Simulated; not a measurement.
Debugging vertical energies of changing the electron count of H₄O₃SiSn, SMILES O[SiH]1[O][SnH]1[OH] (Python API).

`ip.py`:
```python
"""Removing and adding an electron on H4O3SiSn at fixed geometry."""

import dft


def energy_of(molecule, charge=0, unpaired=0):
    calc = (
        molecule.calculation()
        .basis(gaussian="def2-SVPD")
        .functional("hf")
        .occupations("fermi_dirac", width=0.1)
    )
    if charge:
        calc = calc.charge(charge)
    if unpaired:
        calc = calc.spin("collinear", total=unpaired)
    return calc.run(threads=1).report["free_energy_ev"]


def main() -> None:
    h4o3sisn = (
        dft.Crystal.molecule()
        .atom("O", (-0.18, 0.6018, 2.0887))
        .atom("Si", (0.8882, 0.6712, 0.7767))
        .atom("O", (1.0988, -0.9007, 0.1724))
        .atom("Sn", (0.0895, -0.2656, -1.3635))
        .atom("O", (-1.7821, -1.0978, -1.2259))
        .atom("H", (-1.0822, 0.9642, 1.6741))
        .atom("H", (2.2048, 1.3657, 0.9628))
        .atom("H", (0.9677, -0.6153, -2.8168))
        .atom("H", (-2.116, -0.7698, -0.2855))
    )

    # total-energy differences at one geometry
    parent = energy_of(h4o3sisn, 0, 0)
    cation = energy_of(h4o3sisn, 1, 1)
    print(f"E(N)   = {parent:.5f} eV")
    print(f"E(N-1) = {cation:.5f} eV  (1 unpaired)")
    print(f"vertical ionisation energy {cation - parent:.3f} eV")
    anion = energy_of(h4o3sisn, -1, 1)
    print(f"E(N+1) = {anion:.5f} eV  (1 unpaired)")
    print(f"vertical electron affinity {parent - anion:.3f} eV" + ("" if anion < parent else " (unbound in this basis)"))
    print(f"fundamental gap IP - EA = {cation + anion - 2 * parent:.3f} eV")


if __name__ == "__main__":
    main()
```

Output of `python ip.py`:
```text
Traceback (most recent call last):
  File "ip.py", line 47, in <module>
    main()
    ~~~~^^
  File "ip.py", line 35, in main
    parent = energy_of(h4o3sisn, 0, 0)
  File "ip.py", line 17, in energy_of
    return calc.run(threads=1).report["free_energy_ev"]
           ~~~~~~~~^^^^^^^^^^^
  ...
dft.RefusalError: invalid value for `basis.gaussian`: such a run doesn't read scf.occupations; remove what it names
```
(Library frames cut from the traceback.)

What is wrong, and how is it mended?

The fault: in this program a Gaussian-basis run takes no smearing. The correction:

```diff
--- before
+++ after
@@ -10,3 +10,2 @@
         .functional("hf")
-        .occupations("fermi_dirac", width=0.1)
     )
```

After the fix:

`python ip.py` gives:
```text
E(N)   = -19835.71603 eV
E(N-1) = -19827.65314 eV  (1 unpaired)
vertical ionisation energy 8.063 eV
E(N+1) = -19835.62811 eV  (1 unpaired)
vertical electron affinity -0.088 eV (unbound in this basis)
fundamental gap IP - EA = 8.151 eV
```

Caveats:
- Total energies depend on the basis set; only differences at equal settings carry meaning.
- The geometry is a force-field or estimated start, not a minimum of this method, and the basis set is short of its limit. All parts are taken at fixed geometry, without zero-point energy. At an unrelaxed start these energies can be a whole eV from those at the minimum, and a small affinity can change sign.
- def2 sets replace the cores of elements past krypton by effective core potentials.
- The expectation value of S² is noticeably off S(S+1) in at least one run, so that state is spin-contaminated.
- Hartree-Fock leaves correlation out, so bond, atomisation and ionisation energies come out well too low.
- A negative electron affinity means that the anion is unbound here; its size hangs on the basis and tends to about zero as the basis grows, and so does its part in any gap built on it.
- The whole script took 32 s on 1 thread of Intel(R) Xeon(R) 6975P-C (Granite Rapids), on a shared host, peak memory 0.58 GiB.

(Lines on the test bed's own set-up are left out of the output.)
